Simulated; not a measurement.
# Ge3Cl: a trial structure relaxed, part 3 of 3

Aim: relax Ge3Cl from this start, anti-ReO3 type (Pm-3m, No. 221), and see where it ends.

DFT PBE, scalar-relativistic, plane waves, PAW.

### Step 4. The relaxation (candidate A)

input.yaml

```yaml
crystal:
  lattice:
    - [5.1118150422, 0.0, 0.0]
    - [0.0, 5.1118150422, 0.0]
    - [0.0, 0.0, 5.1118150422]
  atoms:
    - { symbol: Ge, position: [0.5, 0.0, 0.0] }
    - { symbol: Ge, position: [0.0, 0.5, 0.0] }
    - { symbol: Ge, position: [0.0, 0.0, 0.5] }
    - { symbol: Cl, position: [0.0, 0.0, 0.0] }
basis:
  ecutwfc: 420
kpoints:
  mp_grid: { grid: [10, 10, 10] }
hamiltonian:
  xc: pbe
scf:
  occupations: { method: gaussian, width: 0.1 }
output:
  forces: true
  stress: true
  eigenvalues: true
relax:
  adjacent_minimum: "off"
  f_tol: 0.01
  max_steps: 80
  cell: { stress_tol: 0.05 }
```

Run with:

```bash
$ dft run input.yaml --threads 1 --pin off --max-ram 2560MiB --backend cpu --events-out ev --progress --plain --runs-dir out
```

What it wrote:

```text
Warning: RAYON_NUM_THREADS=1 ignored (pool sized by the plan → 1); use --threads N
Engine: dft, aarch64-unknown-linux-gnu
Pseudopotentials: kind: paw
Pseudopotential: Ge, paw, valence charge 14, recommended cutoff 420 eV (normal), Ge.paw
Pseudopotential: Cl, paw, valence charge 7, recommended cutoff 420 eV (normal), Cl.paw
Functional definition: PBE
  parameter kappa = 0.804
  parameter beta = 0.06672455060314922
  exchange = pbe_x(kappa = kappa, mu = beta*pi^2/3)
  correlation = pbe_c(beta = beta)
Crystal: 4 atoms, lattice volume = 133.575 Å³
Basis set: ecut = 420 eV, 2553 PW (Γ), exchange–correlation on 72×72×72 points (8 copies of the dense FFT grid, shifted against one another)
Bands: 30, of which v1, the nominal top of the filled ones, is band 25 counted from 1 (24 counted from 0)
Symmetry: 48 space group operations
Space group: Pm-3m (ITA 221), of the structure as read, at distance tolerance 5.1e-5 Å
k-points: 56 of 1000
Non-local potential: Ge, projectors of the file, l = 0: 2, l = 1: 2, l = 2: 3, l = 3: 1
Non-local potential: Cl, projectors of the file, l = 0: 2, l = 1: 2, l = 2: 2
PAW form: soft (Blöchl's): semilocal exchange-correlation on the pseudo side does not see the compensation charge
PAW one-centre angular grid: Ge, 590 points (default); XC on 64 Gauss nodes
PAW one-centre angular grid: Cl, 110 points (default); XC on 64 Gauss nodes
Initial density: superposition of atomic densities (neutral atoms: chi_scale 0, normalization atom), corrected by the library's trained network
Initial wavefunctions: pseudopotential atomic-orbital guess
Functional: x = pbe(κ = 0.804, μ = 0.2195149727645171), c = pbe(β = 0.06672455060314922)
SCF iter   1: F=—  HF=-13960.119800 eV  |F-HF|=—  |Δ(HF+E_count)|=         —  Δρ=2.62e-3  dr2=1.60e-2  ethr=1.77e-3  ⟨swp⟩=5.9  Hψ=6769  notcnv=0
preconditioner: auto → LDOS  [metal: Δε(μ)=0.044 eV  Ē_g=6.971 eV  σ=0.100 eV  W_gap=0.24  n_scr=26 (ndim 8)  ℏωp=13.2 eV  f_vac=0.127  D(μ)=3.59/eV (n_scr^D=26)  β→1.0]
SCF iter   2: F=—  HF=-13960.120894 eV  |F-HF|=—  |Δ(HF+E_count)|=   1.09e-3  Δρ=1.15e-3  dr2=1.52e-3  ethr=3.26e-5  ⟨swp⟩=2.0  Hψ=2693  notcnv=0  defer=4
SCF iter   3: F=—  HF=-13960.120704 eV  |F-HF|=—  |Δ(HF+E_count)|=   1.90e-4  Δρ=2.71e-4  dr2=1.32e-4  ethr=3.10e-6  ⟨swp⟩=2.0  Hψ=3011  notcnv=0  defer=4
SCF iter   4: F=—  HF=-13960.120737 eV  |F-HF|=—  |Δ(HF+E_count)|=   3.27e-5  Δρ=1.11e-4  dr2=1.52e-5  ethr=2.69e-7  ⟨swp⟩=2.0  Hψ=3018  notcnv=0  defer=4
SCF iter   5: F=—  HF=-13960.120845 eV  |F-HF|=—  |Δ(HF+E_count)|=   1.08e-4  Δρ=2.51e-5  dr2=1.22e-6  ethr=3.11e-8  ⟨swp⟩=2.0  Hψ=3019  notcnv=0  defer=4
SCF iter   6: F=-13960.120848 eV  HF=-13960.120848 eV  |F-HF|=1.09e-7  |Δ(HF+E_count)|=   3.27e-6  Δρ=5.43e-6  dr2=6.71e-8  ethr=2.04e-10  ⟨swp⟩=6.4  Hψ=6989  notcnv=0
SCF 1 converged in 6 iterations: F = -13960.120848 eV  dr2 = 6.71e-8
relax step   1: F+E_penalty+E_count = -13960.12084810 eV  Δ(F+E_penalty+E_count) = +0.000e0 eV  max|allowed force component| = 9.383e-29 eV/Å  Δτ_max = 0.0000 Å  P = -0.505 GPa  Ω = 133.575 Å³  (6 SCF iters, dr2 threshold 1.00e-7 eV, accepted)
Crystal: 4 atoms, lattice volume = 131.610 Å³
Initial density: handed on by an earlier stage of this run
Initial wavefunctions: those handed on with the density
iter 1 solved again at ethr=1.17e-6 eV; its pass at ethr=3.10e-3 eV (dr2=5.72e-4 eV) is discarded
SCF iter   1: F=—  HF=-13960.125016 eV  |F-HF|=—  |Δ(HF+E_count)|=         —  Δρ=4.00e-4  dr2=5.02e-4  ethr=1.17e-6  ⟨swp⟩=2.1  Hψ=8217  notcnv=0
preconditioner: auto → LDOS  [metal: Δε(μ)=0.045 eV  Ē_g=7.048 eV  σ=0.100 eV  W_gap=0.24  n_scr=26 (ndim 8)  ℏωp=13.3 eV  f_vac=0.132  D(μ)=3.45/eV (n_scr^D=26)  β→1.0]
SCF iter   2: F=—  HF=-13960.124866 eV  |F-HF|=—  |Δ(HF+E_count)|=   1.50e-4  Δρ=1.87e-4  dr2=3.98e-5  ethr=1.02e-6  ⟨swp⟩=2.0  Hψ=2211  notcnv=0
SCF iter   3: F=—  HF=-13960.124946 eV  |F-HF|=—  |Δ(HF+E_count)|=   7.98e-5  Δρ=7.01e-5  dr2=8.08e-6  ethr=8.12e-8  ⟨swp⟩=2.0  Hψ=3053  notcnv=0
SCF iter   4: F=—  HF=-13960.124943 eV  |F-HF|=—  |Δ(HF+E_count)|=   3.22e-6  Δρ=3.53e-5  dr2=2.12e-6  ethr=1.65e-8  ⟨swp⟩=2.0  Hψ=3046  notcnv=0
SCF iter   5: F=-13960.124942 eV  HF=-13960.124943 eV  |F-HF|=4.94e-8  |Δ(HF+E_count)|=   5.19e-7  Δρ=8.50e-6  dr2=1.39e-7  ethr=8.16e-10  ⟨swp⟩=2.1  Hψ=6572  notcnv=0
SCF 2 converged in 5 iterations: F = -13960.124942 eV  dr2 = 1.39e-7
relax step   2: F+E_penalty+E_count = -13960.12494247 eV  Δ(F+E_penalty+E_count) = -4.094e-3 eV  max|allowed force component| = 2.084e-29 eV/Å  Δτ_max = 0.0000 Å  P = -0.131 GPa  Ω = 131.610 Å³  energy of the carried Pulay correction = +1.659e-4 eV  (5 SCF iters, dr2 threshold 4.00e-7 eV, accepted)
Crystal: 4 atoms, lattice volume = 130.939 Å³
iter 1 solved again at ethr=1.67e-7 eV; its pass at ethr=3.10e-3 eV (dr2=8.18e-5 eV) is discarded
SCF iter   1: F=—  HF=-13960.125199 eV  |F-HF|=—  |Δ(HF+E_count)|=         —  Δρ=1.42e-4  dr2=6.23e-5  ethr=1.67e-7  ⟨swp⟩=2.1  Hψ=8106  notcnv=0
preconditioner: auto → LDOS  [metal: Δε(μ)=0.045 eV  Ē_g=7.071 eV  σ=0.100 eV  W_gap=0.24  n_scr=26 (ndim 8)  ℏωp=13.4 eV  f_vac=0.132  D(μ)=3.41/eV (n_scr^D=26)  β→1.0]
SCF iter   2: F=—  HF=-13960.125266 eV  |F-HF|=—  |Δ(HF+E_count)|=   6.71e-5  Δρ=6.64e-5  dr2=5.02e-6  ethr=1.27e-7  ⟨swp⟩=2.0  Hψ=2211  notcnv=0
SCF iter   3: F=—  HF=-13960.125266 eV  |F-HF|=—  |Δ(HF+E_count)|=   1.40e-8  Δρ=2.49e-5  dr2=1.03e-6  ethr=1.02e-8  ⟨swp⟩=2.0  Hψ=3053  notcnv=0
SCF iter   4: F=—  HF=-13960.125266 eV  |F-HF|=—  |Δ(HF+E_count)|=   3.68e-7  Δρ=1.27e-5  dr2=2.64e-7  ethr=2.09e-9  ⟨swp⟩=2.0  Hψ=3047  notcnv=0
SCF iter   5: F=-13960.125266 eV  HF=-13960.125266 eV  |F-HF|=5.09e-9  |Δ(HF+E_count)|=   6.73e-8  Δρ=3.02e-6  dr2=1.72e-8  ethr=8.69e-11  ⟨swp⟩=2.2  Hψ=6735  notcnv=0
SCF 3 converged in 5 iterations: F = -13960.125266 eV  dr2 = 1.72e-8
relax step   3: F+E_penalty+E_count = -13960.12526573 eV  Δ(F+E_penalty+E_count) = -3.233e-4 eV  max|allowed force component| = 1.341e-29 eV/Å  Δτ_max = 0.0000 Å  P = +0.004 GPa  Ω = 130.939 Å³  energy of the carried Pulay correction = +2.232e-4 eV  (5 SCF iters, dr2 threshold 4.26e-8 eV, accepted)
Initial wavefunctions: pseudopotential atomic-orbital guess (no wavefunctions were taken with the density)
iter 1 solved again at ethr=4.86e-8 eV; its pass at ethr=3.10e-3 eV (dr2=2.38e-5 eV) is discarded
SCF iter   1: F=—  HF=-13960.124956 eV  |F-HF|=—  |Δ(HF+E_count)|=         —  Δρ=8.45e-6  dr2=3.07e-8  ethr=4.86e-8  ⟨swp⟩=4.0  Hψ=12034  notcnv=0
preconditioner: auto → LDOS  [metal: Δε(μ)=0.045 eV  Ē_g=7.072 eV  σ=0.100 eV  W_gap=0.24  n_scr=26 (ndim 8)  ℏωp=13.4 eV  f_vac=0.133  D(μ)=3.41/eV (n_scr^D=26)  β→1.0]
SCF iter   2: F=—  HF=-13960.125042 eV  |F-HF|=—  |Δ(HF+E_count)|=   8.54e-5  Δρ=8.68e-6  dr2=4.92e-8  ethr=6.27e-11  ⟨swp⟩=2.1  Hψ=3083  notcnv=0
SCF iter   3: F=—  HF=-13960.125042 eV  |F-HF|=—  |Δ(HF+E_count)|=   7.91e-8  Δρ=1.69e-6  dr2=2.82e-9  ethr=6.27e-11  ⟨swp⟩=2.0  Hψ=3054  notcnv=0
SCF iter   4: F=—  HF=-13960.125042 eV  |F-HF|=—  |Δ(HF+E_count)|=   4.65e-9  Δρ=3.62e-7  dr2=2.20e-10  ethr=5.76e-12  ⟨swp⟩=2.0  Hψ=3053  notcnv=0
SCF iter   5: F=-13960.125042 eV  HF=-13960.125042 eV  |F-HF|=7.28e-12  |Δ(HF+E_count)|=  5.46e-11  Δρ=8.96e-8  dr2=1.14e-11  ethr=1.00e-12  ⟨swp⟩=3.1  Hψ=6833  notcnv=0
SCF 4 converged in 5 iterations: F = -13960.125042 eV  dr2 = 1.14e-11
relax step   4: F+E_penalty+E_count = -13960.12504169 eV  Δ(F+E_penalty+E_count) = +2.240e-4 eV  max|allowed force component| = 1.676e-29 eV/Å  Δτ_max = 0.0000 Å  P = +0.005 GPa  Ω = 130.939 Å³  stress off target by 4.93e-3 GPa  SCF on the basis re-selected at this cell (its energy is not comparable with the rows above)  (5 SCF iters)
basis re-selected at this cell: Δ(F+E_penalty+E_count) = +2.240e-4 eV, ΔP = +0.000 GPa vs the last step (what re-selecting the basis moved, of the pressure what is left beyond the Pulay correction that the steps carried, after the strain that the cell walked since its last selection, with what the two solves' SCF thresholds leave and, on support functions, any second-order correction that the steps lacked; it is no measure of the basis error at this ecutwfc). This SCF's stress stands 4.93e-3 GPa from its target on what of the cell is left free (relax.cell.stress_tol is 5.00e-2 GPa) and its largest allowed force component is 1.68e-29 eV/Å (relax.f_tol is 1.00e-2 eV/Å): within both
SCF converged after 5 iterations
Free energy (F): -13960.125042 eV
Harris-Foulkes:  -13960.125042 eV  (|F-HF|=7.28e-12)
Internal energy: -13960.107992 eV  (E = F + TS)
E sigma→0 (E₀):  -13960.116517 eV
Entropy (-TS):   -0.017050 eV (-4.262 meV/atom)
Fermi energy:    4.362397 eV
--- Per-component energies (eV) ---
  E_band       = -674.722831
  E_kinetic    = 485.416355
  E_local      = -8922.570675  (includes V_loc(G=0)·N_el)
  E_nonlocal   = 1267.670709
  E_hartree    = 3853.059199
  E_xc         = -328.773010
  E_vxc        = -308.294453  (∫ρ·V_xc dr)
  E_paw        = -6701.061528  (= ΣΔE_a)
  E_vpaw       = -903.064056  (= ΣTr[D̂ρ^β])
  E_aug_tail   = 0.001103  (compensation charges beyond the density's cutoff)
  E_ewald      = -3613.850145
  E_smearing   = -0.017050  (= −TS)
  E_closure    = 0.000000  (closes the sum)
  Σ components = -13960.125042   (vs F -13960.125042, Δ=0.00e0)
--- Forces (eV/Å), atoms counted from 1 ---
  atom   1  Ge     0.00000000    -0.00000000     0.00000000
  atom   2  Ge     0.00000000    -0.00000000     0.00000000
  atom   3  Ge    -0.00000000     0.00000000    -0.00000000
  atom   4  Cl     0.00000000    -0.00000000     0.00000000
  max |Σ_I F_I| component: 3.39e-29 eV/Å
--- Stress (GPa, compression-positive) ---
        0.004928       0.000000      -0.000000
        0.000000       0.004928      -0.000000
       -0.000000      -0.000000       0.004928
  P = ⅓ Tr σ = 0.0049 GPa (0.049 kbar)
--- Band table (eV; the first three rows and the last of 56) ---
  k-point 0: bands = ["-21.0933", "-21.0409", "-21.0409", "-21.0007", "-21.0007", "-21.0007", "-20.9769", "-20.9769", "-20.9769", "-20.8592", "-20.8592", "-20.8554", "-20.8554", "-20.8554", "-20.8477", "-14.2648", "-3.8006", "-3.4926", "-3.4926", "-3.4926", "-2.9103", "-2.9103", "4.7404", "4.7404", "4.7404", "5.7299", "5.7299", "5.7299", "8.6272", "9.0213"]
  k-point 1: bands = ["-21.0920", "-21.0415", "-21.0409", "-21.0007", "-21.0002", "-21.0002", "-20.9775", "-20.9775", "-20.9769", "-20.8592", "-20.8590", "-20.8554", "-20.8554", "-20.8554", "-20.8479", "-14.2628", "-4.2128", "-3.5117", "-3.4848", "-3.4848", "-2.9042", "-2.3460", "4.6318", "4.7058", "4.7058", "5.6202", "5.6202", "5.6205", "8.7708", "9.0438"]
  k-point 2: bands = ["-21.0882", "-21.0434", "-21.0409", "-21.0007", "-20.9985", "-20.9985", "-20.9793", "-20.9793", "-20.9769", "-20.8592", "-20.8582", "-20.8554", "-20.8554", "-20.8554", "-20.8486", "-14.2576", "-4.7700", "-3.5006", "-3.4644", "-3.4644", "-2.8881", "-1.4143", "4.3864", "4.5845", "4.5845", "5.3649", "5.4275", "5.4275", "8.0618", "9.1051"]
  k-point 55: bands = ["-21.0516", "-21.0516", "-21.0516", "-20.9910", "-20.9910", "-20.9910", "-20.9866", "-20.9866", "-20.9866", "-20.8599", "-20.8546", "-20.8546", "-20.8546", "-20.8533", "-20.8533", "-14.2074", "-5.3718", "-5.3718", "-5.3718", "0.9932", "0.9932", "0.9932", "2.0974", "2.0974", "2.0974", "4.5315", "5.2646", "5.2646", "7.7502", "7.8062"]
--- Relaxed structure (3 steps of the walk, 3 accepted, 1 SCFs on fresh bases) ---
  F+E_penalty+E_count = -13960.12504169 eV   max|allowed force component| = 1.676e-29 eV/Å   (the final SCF, on the basis selected at the relaxed cell)
  cell:  # Å, volume = 130.9388 Å³
    - [5.077962266670188, -1.925929944387236e-34, -1.2839532962581572e-34]
    - [1.925929944387236e-34, 5.077962266670188, -3.209883240645393e-35]
    - [-2.5679065925163143e-34, -3.209883240645393e-35, 5.077962266670188]
  atoms:
    - { symbol: Ge, position: [0.5000000000000001, -2.5274349593918976e-34, -2.825703681307136e-35] }
    - { symbol: Ge, position: [2.134976114768373e-34, 0.5000000000000001, -1.569835378509802e-35] }
    - { symbol: Ge, position: [2.888497096449172e-34, -2.0407859920649413e-35, 0.5000000000000001] }
    - { symbol: Cl, position: [-4.897886380929703e-34, 1.8681041004188716e-34, -1.5698353785018068e-35] }
```

Run time: 48 s. Hardware: 1 thread of Arm Neoverse V2, shared host; peak memory 0.47 GiB.

The steps of the relaxation:

| step | energy from step 1 (eV/cell) | largest force component (eV/Å) | pressure (GPa) | volume (Å³) |
| --- | --- | --- | --- | --- |
| 1 | 0.0000 | 0.0000 | -0.50 | 133.58 |
| 2 | -0.0041 | 0.0000 | -0.13 | 131.61 |
| 3 | -0.0044 | 0.0000 | 0.00 | 130.94 |
| 4 | -0.0042 | 0.0000 | 0.00 | 130.94 |

Step 1 is the start. Step 4 repeats the geometry before it on a plane-wave basis chosen anew for that cell, so its energy need not be comparable with the rows above.

|  | before | after | change |
| --- | --- | --- | --- |
| a (Å) | 5.112 | 5.078 | -0.7 % |
| b (Å) | 5.112 | 5.078 | -0.7 % |
| c (Å) | 5.112 | 5.078 | -0.7 % |
| volume (Å³/atom) | 33.39 | 32.73 | -2.0 % |
| shortest distance (Å) | 2.556 | 2.539 | -0.7 % |
| space group (0.01 Å) | Pm-3m | Pm-3m | same |

The run keeps the 48 symmetry operations of the start, so it could not have lowered the symmetry.

### Step 5. Results

This closing draws on all 3 parts.

Formation energies count from the elements, computed with the same settings in runs not shown here.

Rows marked E are candidates relaxed earlier by the same steps.

```
candidate                                 start  space group at the end  atoms  volume (Å³/atom)  energy above the lowest (meV/atom)  gap on the mesh (eV)  formation energy (eV/atom)
       E1  TiAl3 (D0_22) type (I4/mmm, No. 139)                  I4/mmm      4             22.16                                 0.0                  0.00                      +0.250
       E2             A15 type (Pm-3n, No. 223)                   Pm-3n      8             21.31                               115.3                  0.00                      +0.365
        A       anti-ReO3 type (Pm-3m, No. 221)                   Pm-3m      4             32.73                               817.5                  0.00                      +1.068
```

In words: The lowest is E1, in I4/mmm; E2 follows 115 meV/atom higher. Other structures, not tried here, may lie lower. The lowest formation energy here, +0.25 eV/atom, is positive, so the elements lie lower than the structures tried; another structure of the compound can lie lower. Spin polarisation is off in the runs that give these values; a magnetic solution could lie lower.
